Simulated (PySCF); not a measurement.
# RhBr₅ (-2): ligand-field states

Wanted: ligand-field states for RhBr₅ (-2).

Computed with PySCF 2.14.0 and routines of our own; the level stands in each step. Atoms count from 0.

## 1. The starting structure

6 atoms, charge -2, states of the metal's open shell are computed; geometry from: model geometry, bond lengths from ionic radii.

## 2. Ligand-field states: state-averaged CASSCF in water

What the job is given:

```
{"job": {"kind": "lf", "basis": {"metal": "x2c-TZVPall", "ligand": "x2c-SVPall"}, "nevpt": true, "solvent": "water"}, "charge": -2, "metal": "Rh", "open_shell": "d6"}
Rh     0.000000     0.000000     0.000000
Br     0.000000     0.000000     2.465000
Br     2.427551     0.000000    -0.428043
Br    -2.427551     0.000000    -0.428043
Br     0.000000     2.427551    -0.428043
Br    -0.000000    -2.427551    -0.428043
```

With the program's defaults for keys left out, this is: state-averaged CASSCF of the metal d shell, SC-NEVPT2 on the averaged canonical orbitals, state-interaction spin-orbit coupling.

Run with:

```
> OMP_NUM_THREADS=1 python lf_run.py task.json out
```

The driver reads the jobs from task.json and runs them one after another.

The program printed:

```text
basis functions 223, electrons 222, active (6e, 5o)
stage 1: DIIS on the effective Fock matrix, level shift 0.30
cycle   1  E = -17797.7358955436  dE = -1.780e+04  max|g| = 1.647e+00
cycle   2  E = -17800.2631085701  dE = -2.527e+00  max|g| = 1.136e+00
cycle   3  E = -17801.3142358615  dE = -1.051e+00  max|g| = 5.329e-01
cycle   4  E = -17801.4181604604  dE = -1.039e-01  max|g| = 2.168e-01
cycle   5  E = -17801.4710378470  dE = -5.288e-02  max|g| = 1.420e-01
cycle   6  E = -17801.5137135156  dE = -4.268e-02  max|g| = 3.198e-02
cycle   7  E = -17801.5188881716  dE = -5.175e-03  max|g| = 3.055e-02
cycle   8  E = -17801.5208586032  dE = -1.970e-03  max|g| = 1.022e-02
cycle   9  E = -17801.5213601350  dE = -5.015e-04  max|g| = 5.562e-03
cycle  10  E = -17801.5215107365  dE = -1.506e-04  max|g| = 3.629e-03
cycle  11  E = -17801.5215175373  dE = -6.801e-06  max|g| = 3.628e-03
cycle  12  E = -17801.5215667377  dE = -4.920e-05  max|g| = 1.779e-03
cycle  13  E = -17801.5215688180  dE = -2.080e-06  max|g| = 1.726e-03
cycle  14  E = -17801.5215663706  dE =  2.447e-06  max|g| = 1.912e-03
cycle  15  E = -17801.5215701976  dE = -3.827e-06  max|g| = 1.570e-03
cycle  16  E = -17801.5215745596  dE = -4.362e-06  max|g| = 1.361e-03
cycle  17  E = -17801.5215700109  dE =  4.549e-06  max|g| = 1.380e-03
cycle  18  E = -17801.5215595370  dE =  1.047e-05  max|g| = 1.924e-03
cycle  19  E = -17801.5215193398  dE =  4.020e-05  max|g| = 3.334e-03
cycle  20  E = -17801.5213836230  dE =  1.357e-04  max|g| = 6.573e-03
cycle  21  E = -17801.5209249875  dE =  4.586e-04  max|g| = 1.215e-02
cycle  22  E = -17801.5192753488  dE =  1.650e-03  max|g| = 2.170e-02
cycle  23  E = -17801.5134954178  dE =  5.780e-03  max|g| = 4.655e-02
stage 2: quasi-Newton rotations from the point of smallest gradient
cycle  26  E = -17801.5215804954  dE = -5.936e-06  max|g| = 6.738e-04
cycle  27  E = -17801.5215847424  dE = -4.247e-06  max|g| = 2.939e-04
cycle  28  E = -17801.5215850964  dE = -3.540e-07  max|g| = 1.288e-04
cycle  29  E = -17801.5215851259  dE = -2.956e-08  max|g| = 2.933e-05
cycle  30  E = -17801.5215851291  dE = -3.187e-09  max|g| = 1.011e-05
cycle  31  E = -17801.5215851295  dE = -3.420e-10  max|g| = 4.818e-06
converged average energy = -17801.5215851295

 mult deg   label        CASSCF/cm-1   NEVPT2/cm-1
   1   1   1A1                 0.0           0.0
   3   2   3E               -254.7        6565.1
   3   1   3B2              2704.4       11866.6
   1   2   1E               5605.4       12071.0
   3   1   3A2              6042.6       17064.5
   1   1   1B2             11058.2       19212.7
   5   1   5B2              4553.6       20624.7
   5   2   5E               4748.8       22850.3
   3   1   3A2             10854.0       23323.0
   1   1   1B1             13912.8       24824.2
   3   2   3E              12884.4       25511.6
   3   2   3E              13603.1       25527.8
   1   1   1B2             14882.3       25670.9
   1   1   1A2             15618.4       27761.6
   1   1   1A1             18218.8       29718.8
   3   1   3B2             17233.8       31553.1
   1   2   1E              20136.5       31796.8
   5   1   5A1             12108.4       32678.2
   3   1   3B2             20757.3       33364.7
   3   1   3A2             19332.6       33894.2
   3   2   3E              18528.9       33987.4
   3   2   3E              19967.3       34005.5
   3   1   3A1             20722.2       35052.6
   1   2   1E              21756.8       35093.5
   3   2   3E              21680.9       36662.0
   1   2   1E              26359.2       37152.7
   3   1   3B1             20983.3       37477.9
   1   1   1B2             26172.4       38429.7
   1   1   1A2             26601.7       40058.7
   1   1   1A1             30073.0       41789.4
   3   1   3A1             24936.3       42577.2
   1   1   1B1             28135.7       43152.4
   1   2   1E              29815.9       43277.8
   3   2   3E              27239.0       44207.3
   3   1   3B1             27047.9       44570.6
   5   1   5B1             24076.1       46031.0
   3   1   3B2             29672.0       47395.7
   3   1   3A1             30186.4       47579.8
   1   1   1A1             32237.2       47681.5
   1   1   1B1             33102.0       49173.4
   1   2   1E              35380.1       50215.2
   1   1   1B2             34451.1       51141.9
   3   2   3E              35210.4       51471.1
   3   1   3B1             35116.6       51715.4
   3   1   3A2             36131.6       54253.6
   1   1   1B1             41573.1       54998.5
   3   1   3B1             38886.5       56073.4
   3   1   3A2             41591.2       56286.7
   1   1   1A1             39422.0       56288.3
   3   2   3E              40315.4       58325.8
   1   1   1A2             43678.4       58512.5
   1   1   1A1             48452.4       59078.7
   1   2   1E              42722.2       59565.3
   3   1   3A1             41491.8       59921.1
   1   1   1A1             45270.5       61169.7
   3   2   3E              46116.0       61253.6
   3   1   3B1             46057.4       61458.2
   3   1   3A2             48318.4       61461.7
   1   1   1B2             49681.9       61551.1
   1   1   1B1             46623.0       63087.7

spin-orbit levels / cm-1
      0.00  x1  1A1 0.97 3E 0.03
   5920.16  x1  3E 0.97
   6074.25  x1  3E 0.99
   6523.02  x2  3E 0.95
   7403.80  x1  3E 0.99
   7485.12  x1  3E 0.95 1A1 0.03
  11626.59  x2  3B2 0.53 1E 0.42 3E 0.04
  12226.77  x1  3B2 0.97
  12825.12  x2  1E 0.54 3B2 0.44
  17198.18  x1  3A2 0.97
  17383.94  x2  3A2 0.97
  19295.43  x1  1B2 0.96
  20489.13  x1  5B2 0.87 5E 0.12
  20498.08  x2  5B2 0.87 5E 0.10
  20537.64  x1  5B2 0.89 5E 0.04 3E 0.03
  20576.72  x1  5B2 0.93
  22440.21  x2  5E 0.63 3A2 0.34
  22492.31  x1  3A2 0.48 5E 0.40 5B2 0.08
  22591.03  x2  5E 0.76 3A2 0.16 5B2 0.07
  22775.70  x1  5E 0.98
  23019.21  x1  5E 0.87 5B2 0.12
  23275.62  x2  5E 0.91 5B2 0.04 3A2 0.03
  23465.57  x1  5E 0.96
  24069.62  x1  5E 0.52 3A2 0.33 3E 0.11
  24390.14  x2  5E 0.55 3A2 0.36 3E 0.04
  24664.05  x1  1B1 0.73 3E 0.20 3E 0.05
  25024.41  x1  3E 0.80 1A2 0.14 5B2 0.03
  25252.67  x1  1B2 0.53 3E 0.27 3E 0.19
  25543.27  x1  3E 0.54 3E 0.40
  25578.36  x1  3E 0.96
```

It took 47 s on 1 thread of AMD EPYC 9R45, shared host; peak memory 0.74 GiB.

Warnings kept with the result: strongly covalent, metal-shell active space is small for this complex.

Key values:

| quantity | value |
| --- | --- |
| spin-orbit constant ζ | 871 cm⁻¹ |

Powder susceptibility:

| T (K) | χT (cm³ K/mol) | μ(eff) |
| --- | --- | --- |
| 2 | 0.000 | 0.04 |
| 5 | 0.001 | 0.07 |
| 10 | 0.001 | 0.09 |
| 20 | 0.002 | 0.13 |
| 30 | 0.003 | 0.16 |
| 50 | 0.005 | 0.21 |
| 75 | 0.008 | 0.26 |
| 100 | 0.011 | 0.29 |
| 150 | 0.016 | 0.36 |
| 200 | 0.022 | 0.42 |
| 250 | 0.027 | 0.47 |
| 300 | 0.033 | 0.51 |

## 3. Ligand-field states: state-averaged CASSCF (apical angle at 90°) in water

What the job is given:

```
{"job": {"kind": "lf", "basis": {"metal": "x2c-TZVPall", "ligand": "x2c-SVPall"}, "nevpt": true, "solvent": "water", "reuse": true}, "charge": -2, "metal": "Rh", "open_shell": "d6"}
Rh     0.000000     0.000000     0.000000
Br     0.000000     0.000000     2.465000
Br     2.465000     0.000000     0.000000
Br    -2.465000     0.000000     0.000000
Br     0.000000     2.465000     0.000000
Br    -0.000000    -2.465000     0.000000
```

Level: state-averaged CASSCF of the metal d shell, SC-NEVPT2 on the averaged canonical orbitals, state-interaction spin-orbit coupling.

The program printed:

```text
basis functions 223, electrons 222, active (6e, 5o)
start from the orbitals of the previous structure
stage 1: DIIS on the effective Fock matrix, level shift 0.30
cycle   1  E = -17797.0858087513  dE = -1.780e+04  max|g| = 1.805e+01
cycle   2  E = -17801.1489335541  dE = -4.063e+00  max|g| = 6.991e-01
cycle   3  E = -17801.4344155987  dE = -2.855e-01  max|g| = 2.361e-01
cycle   4  E = -17801.4826301380  dE = -4.821e-02  max|g| = 9.972e-02
cycle   5  E = -17801.4930768222  dE = -1.045e-02  max|g| = 5.707e-02
cycle   6  E = -17801.4959389548  dE = -2.862e-03  max|g| = 3.211e-02
cycle   7  E = -17801.4967216724  dE = -7.827e-04  max|g| = 1.785e-02
cycle   8  E = -17801.4971327995  dE = -4.111e-04  max|g| = 1.094e-02
cycle   9  E = -17801.4972690861  dE = -1.363e-04  max|g| = 7.068e-03
cycle  10  E = -17801.4973102670  dE = -4.118e-05  max|g| = 4.733e-03
cycle  11  E = -17801.4973086079  dE =  1.659e-06  max|g| = 2.967e-03
cycle  12  E = -17801.4972993073  dE =  9.301e-06  max|g| = 2.146e-03
cycle  13  E = -17801.4972971877  dE =  2.120e-06  max|g| = 2.241e-03
cycle  14  E = -17801.4973020062  dE = -4.819e-06  max|g| = 2.076e-03
cycle  15  E = -17801.4972831934  dE =  1.881e-05  max|g| = 2.667e-03
cycle  16  E = -17801.4972204711  dE =  6.272e-05  max|g| = 3.827e-03
cycle  17  E = -17801.4968470792  dE =  3.734e-04  max|g| = 7.683e-03
cycle  18  E = -17801.4949401621  dE =  1.907e-03  max|g| = 1.924e-02
cycle  19  E = -17801.4852035724  dE =  9.737e-03  max|g| = 4.309e-02
cycle  20  E = -17801.4395547931  dE =  4.565e-02  max|g| = 1.168e-01
stage 2: quasi-Newton rotations from the point of smallest gradient
cycle  22  E = -17801.4973300643  dE = -2.806e-05  max|g| = 7.157e-04
cycle  23  E = -17801.4973352810  dE = -5.217e-06  max|g| = 6.830e-04
cycle  24  E = -17801.4973356073  dE = -3.263e-07  max|g| = 3.147e-04
cycle  25  E = -17801.4973357620  dE = -1.547e-07  max|g| = 3.525e-04
cycle  26  E = -17801.4973358146  dE = -5.267e-08  max|g| = 1.028e-04
cycle  27  E = -17801.4973358183  dE = -3.634e-09  max|g| = 8.256e-06
converged average energy = -17801.4973358183

 mult deg   label        CASSCF/cm-1   NEVPT2/cm-1
   1   1   1A1                 0.0           0.0
   3   2   3E                320.4       14191.1
   3   1   3B2              2661.3       16589.5
   1   2   1E               6232.4       19633.0
   1   1   1B2             10368.1       23529.4
   3   1   3A2             10104.7       24885.5
   1   1   1A2             14841.7       29309.0
   3   1   3A2              9146.8       30321.4
   3   2   3E              13715.2       30359.9
   5   2   5E               5928.1       30987.9
   5   1   5B2              6864.2       31697.6
   3   2   3E              14682.6       35788.3
   1   2   1E              20607.1       38160.1
   1   1   1B1             17465.5       38519.5
   1   1   1B2             18406.4       39242.3
   3   2   3E              20792.5       41260.6
   3   2   3E              19762.5       42107.7
   3   1   3B2             19502.2       42340.2
   1   1   1A1             21686.2       42802.3
   3   1   3B2             22485.4       43988.0
   1   2   1E              27241.2       44547.0
   3   2   3E              22708.2       44742.6
   1   2   1E              23839.9       44834.8
   3   1   3B1             21715.3       45221.9
   3   1   3A2             22457.1       45745.5
   5   1   5A1             16571.0       45828.0
   3   1   3A1             23459.1       46593.7
   1   1   1B2             28351.5       49281.6
   1   1   1B1             29239.3       50784.3
   1   2   1E              30520.7       51084.5
   1   1   1A2             29455.6       51421.8
   1   1   1A1             31734.0       52370.0
   3   1   3A1             29112.4       55459.6
   3   1   3B1             30615.9       55676.7
   5   1   5B1             26948.3       57198.8
   3   2   3E              35857.2       57492.8
   1   1   1A1             35158.5       57527.3
   3   2   3E              33278.7       59920.1
   1   1   1B1             36171.6       60175.3
   1   1   1A1             39124.8       60754.3
   3   1   3A1             34910.2       60981.4
   3   1   3B2             34642.7       61107.8
   3   1   3B1             38482.9       64078.7
   1   1   1B2             39291.9       64716.4
   3   1   3A2             44166.4       65041.2
   1   2   1E              41090.7       65783.5
   1   2   1E              43240.0       66027.8
   1   1   1B1             44850.7       66461.4
   3   1   3B1             41727.0       66761.4
   3   1   3A2             40452.3       67304.6
   3   2   3E              42049.1       68667.1
   1   1   1A1             50885.9       69551.8
   1   1   1B2             52015.8       71352.2
   3   2   3E              48959.0       71495.6
   3   1   3A1             45307.4       72032.4
   1   1   1A2             48094.4       72047.4
   3   1   3B1             49004.8       72545.1
   1   1   1A1             48570.5       72602.1
   1   1   1B1             49385.7       73701.5
   3   1   3A2             52166.1       73998.3

spin-orbit levels / cm-1
      0.00  x1  1A1 0.99
  13294.17  x1  3E 0.90 3B2 0.09
  13577.98  x1  3E 0.99
  13924.43  x2  3E 0.89 3B2 0.09
  14924.02  x1  3E 1.00
  14934.69  x1  3E 0.98
  16811.98  x2  3B2 0.87 3E 0.10
  17016.57  x1  3B2 0.91 3E 0.09
  19890.86  x2  1E 0.94 3B2 0.04
  23602.27  x1  1B2 0.98
  24669.88  x1  3A2 0.93 3E 0.04
  24742.04  x2  3A2 0.95
  28562.94  x1  1A2 0.60 3E 0.34 5B2 0.04
  29675.74  x1  3E 0.62 3A2 0.19 5B2 0.13
  29989.84  x2  3E 0.40 5E 0.32 5B2 0.20
  30099.80  x1  5E 0.53 5B2 0.25 3E 0.21
  30274.63  x1  3E 0.41 1A2 0.35 5B2 0.18
  30382.06  x2  3A2 0.55 5E 0.35 3E 0.08
  30447.35  x1  3A2 0.76 3E 0.11 5B2 0.08
  30610.36  x2  5E 0.40 3A2 0.35 3E 0.22
  30681.09  x1  3E 0.61 5E 0.38
  30923.30  x1  5E 0.61 3E 0.38
  30971.53  x1  3E 0.71 5E 0.28
  31069.75  x2  5E 0.74 3E 0.20
  31331.51  x1  5E 0.79 3E 0.12 5B2 0.06
  31337.72  x1  5E 0.78 5B2 0.10 3E 0.09
  31807.85  x2  5E 0.97
  32352.53  x1  5B2 0.74 5E 0.18 3E 0.06
  32364.87  x1  5B2 0.71 5E 0.15 3E 0.13
  32366.71  x2  5B2 0.72 5E 0.18 3E 0.08
```

It took 39 s on 1 thread of AMD EPYC 9R45, shared host; peak memory 0.73 GiB.

Warnings kept with the result: strongly covalent, metal-shell active space is small for this complex.

Key values:

```
             quantity     value
spin-orbit constant ζ  891 cm⁻¹
```

Powder susceptibility:

| T (K) | χT (cm³ K/mol) | μ(eff) |
| --- | --- | --- |
| 2 | 0.000 | 0.03 |
| 20 | 0.002 | 0.11 |
| 100 | 0.007 | 0.24 |
| 300 | 0.022 | 0.42 |

## 4. Ligand-field states: state-averaged CASSCF (apical angle at 95°) in water

What the job is given:

```
{"job": {"kind": "lf", "basis": {"metal": "x2c-TZVPall", "ligand": "x2c-SVPall"}, "nevpt": true, "solvent": "water", "reuse": true}, "charge": -2, "metal": "Rh", "open_shell": "d6"}
Rh     0.000000     0.000000     0.000000
Br     0.000000     0.000000     2.465000
Br     2.455620     0.000000    -0.214839
Br    -2.455620     0.000000    -0.214839
Br     0.000000     2.455620    -0.214839
Br    -0.000000    -2.455620    -0.214839
```

Method: state-averaged CASSCF of the metal d shell, SC-NEVPT2 on the averaged canonical orbitals, state-interaction spin-orbit coupling.

The program printed:

```text
basis functions 223, electrons 222, active (6e, 5o)
start from the orbitals of the previous structure
stage 1: DIIS on the effective Fock matrix, level shift 0.30
cycle   1  E = -17799.9338013275  dE = -1.780e+04  max|g| = 1.102e+01
cycle   2  E = -17801.3957324750  dE = -1.462e+00  max|g| = 4.744e-01
cycle   3  E = -17801.4928952787  dE = -9.716e-02  max|g| = 1.572e-01
cycle   4  E = -17801.5087264485  dE = -1.583e-02  max|g| = 5.284e-02
cycle   5  E = -17801.5113263897  dE = -2.600e-03  max|g| = 3.235e-02
cycle   6  E = -17801.5123475327  dE = -1.021e-03  max|g| = 1.888e-02
cycle   7  E = -17801.5131898844  dE = -8.424e-04  max|g| = 1.146e-02
cycle   8  E = -17801.5133756907  dE = -1.858e-04  max|g| = 6.661e-03
cycle   9  E = -17801.5134058893  dE = -3.020e-05  max|g| = 4.029e-03
cycle  10  E = -17801.5134558898  dE = -5.000e-05  max|g| = 2.141e-03
cycle  11  E = -17801.5134645404  dE = -8.651e-06  max|g| = 1.149e-03
cycle  12  E = -17801.5134676719  dE = -3.131e-06  max|g| = 6.549e-04
cycle  13  E = -17801.5134689217  dE = -1.250e-06  max|g| = 4.616e-04
cycle  14  E = -17801.5134698068  dE = -8.851e-07  max|g| = 3.684e-04
cycle  15  E = -17801.5134696890  dE =  1.177e-07  max|g| = 4.210e-04
cycle  16  E = -17801.5134694079  dE =  2.811e-07  max|g| = 4.579e-04
cycle  17  E = -17801.5134683680  dE =  1.040e-06  max|g| = 5.318e-04
cycle  18  E = -17801.5134644921  dE =  3.876e-06  max|g| = 9.069e-04
cycle  19  E = -17801.5134473111  dE =  1.718e-05  max|g| = 1.891e-03
cycle  20  E = -17801.5133690841  dE =  7.823e-05  max|g| = 4.158e-03
cycle  21  E = -17801.5130324856  dE =  3.366e-04  max|g| = 8.975e-03
cycle  22  E = -17801.5115493768  dE =  1.483e-03  max|g| = 1.928e-02
cycle  23  E = -17801.5050646885  dE =  6.485e-03  max|g| = 3.977e-02
cycle  24  E = -17801.4788286003  dE =  2.624e-02  max|g| = 8.077e-02
stage 2: quasi-Newton rotations from the point of smallest gradient
cycle  26  E = -17801.5134703891  dE = -5.823e-07  max|g| = 6.242e-04
cycle  27  E = -17801.5134712372  dE = -8.481e-07  max|g| = 1.922e-04
cycle  28  E = -17801.5134712869  dE = -4.975e-08  max|g| = 5.354e-05
cycle  29  E = -17801.5134712930  dE = -6.115e-09  max|g| = 2.518e-05
cycle  30  E = -17801.5134712937  dE = -6.658e-10  max|g| = 4.524e-06
converged average energy = -17801.5134712937

 mult deg   label        CASSCF/cm-1   NEVPT2/cm-1
   1   1   1A1                 0.0           0.0
   3   2   3E                324.8       10336.7
   3   1   3B2              2843.9       13932.7
   1   2   1E               6235.7       15865.9
   1   1   1B2             10918.6       21134.8
   3   1   3A2              7977.6       23795.7
   3   1   3A2             10628.3       24051.4
   5   1   5B2              6329.4       26401.9
   5   2   5E               5744.3       26861.2
   3   2   3E              13799.6       28432.7
   1   1   1A2             15378.9       28488.1
   3   2   3E              14390.5       30195.1
   1   1   1B1             16102.7       31812.7
   1   1   1B2             17051.8       32555.1
   1   2   1E              20783.9       35173.3
   1   1   1A1             20447.4       36432.4
   3   1   3B2             19040.3       37267.6
   3   2   3E              20860.0       37733.6
   3   2   3E              19558.6       38006.0
   3   1   3B2             22197.2       38925.1
   5   1   5A1             14823.4       39321.0
   1   2   1E              23174.5       39785.2
   3   1   3A2             21550.2       40125.1
   3   2   3E              22579.4       40643.0
   1   2   1E              27216.5       40956.2
   3   1   3A1             22711.7       41114.5
   3   1   3B1             21794.9       41537.2
   1   1   1B2             27832.9       44139.3
   1   1   1A2             28712.2       46074.5
   1   2   1E              30584.1       47184.8
   1   1   1B1             29301.6       47235.9
   1   1   1A1             31522.8       47591.2
   3   1   3A1             27475.3       49108.7
   3   1   3B1             29249.1       50052.3
   5   1   5B1             26230.4       51901.5
   1   1   1A1             34070.3       52493.0
   3   2   3E              30946.4       52613.2
   3   1   3B2             32657.8       54364.4
   3   1   3A1             33042.1       54389.8
   3   2   3E              36096.3       54589.3
   1   1   1B1             34941.1       54625.3
   3   1   3B1             37448.9       57956.4
   1   1   1B2             37392.3       58059.1
   1   2   1E              38827.8       58390.7
   1   1   1A1             39568.8       58470.2
   1   1   1B1             43810.0       60752.7
   3   1   3A2             43678.6       61115.3
   3   1   3A2             38990.8       61126.0
   3   1   3B1             41005.3       61769.2
   1   2   1E              43530.6       63024.7
   3   2   3E              41676.0       63500.6
   1   1   1A1             50092.8       64895.8
   1   1   1A2             46535.2       65488.8
   3   1   3A1             44195.8       66362.2
   1   1   1A1             47540.1       66396.3
   3   2   3E              47962.6       66407.0
   1   1   1B2             51712.8       67016.8
   3   1   3B1             48208.4       67317.3
   3   1   3A2             50912.2       67941.4
   1   1   1B1             48751.1       68869.3

spin-orbit levels / cm-1
      0.00  x1  1A1 0.98
   9557.53  x1  3E 0.94 3B2 0.05
   9768.34  x1  3E 0.99
  10179.17  x2  3E 0.93 3B2 0.04
  11105.09  x1  3E 1.00
  11139.18  x1  3E 0.97
  14046.00  x2  3B2 0.87 1E 0.07 3E 0.06
  14301.93  x1  3B2 0.94 3E 0.05
  16216.46  x2  1E 0.90 3B2 0.08
  21203.92  x1  1B2 0.97
  23646.78  x1  3A2 0.60 3A2 0.26 3E 0.06
  23792.50  x2  3A2 0.88 5E 0.07
  23864.89  x1  3A2 0.70 3A2 0.25
  23989.79  x2  3A2 0.96
  25716.49  x1  5B2 0.55 5E 0.43
  25767.19  x2  5B2 0.52 5E 0.45
  25950.03  x1  5B2 0.73 3E 0.10 5E 0.10
  26164.76  x1  5B2 0.82 3A2 0.06 3E 0.05
  26636.92  x2  5E 0.84 5B2 0.14
  26727.38  x1  5E 0.99
  27400.13  x1  5E 0.56 5B2 0.42
  27411.70  x2  5E 0.68 5B2 0.27 3E 0.04
  27438.06  x1  5E 0.83 3E 0.08 1A2 0.05
  27545.19  x1  5E 0.83 3E 0.10 5B2 0.03
  27806.34  x2  5E 0.92 3A2 0.05
  27906.11  x1  1A2 0.56 5B2 0.17 3E 0.11
  28730.57  x1  3E 0.94
  28737.23  x1  3E 0.78 5B2 0.10 3A2 0.05
  28739.51  x1  3E 0.71 1A2 0.14 3E 0.09
  28812.65  x2  3E 0.89 5B2 0.05
```

Run time: 41 s. Hardware: 1 thread of AMD EPYC 9R45, shared host; peak memory 0.72 GiB.

Warnings kept with the result: strongly covalent, metal-shell active space is small for this complex.

Key values:

```csv
quantity,value
spin-orbit constant ζ,881 cm⁻¹
```

Powder susceptibility:

```
T (K)  χT (cm³ K/mol)  μ(eff)
    2           0.000    0.04
   20           0.002    0.12
  100           0.009    0.26
  300           0.026    0.45
```

(Continued in part 2 of 2.)
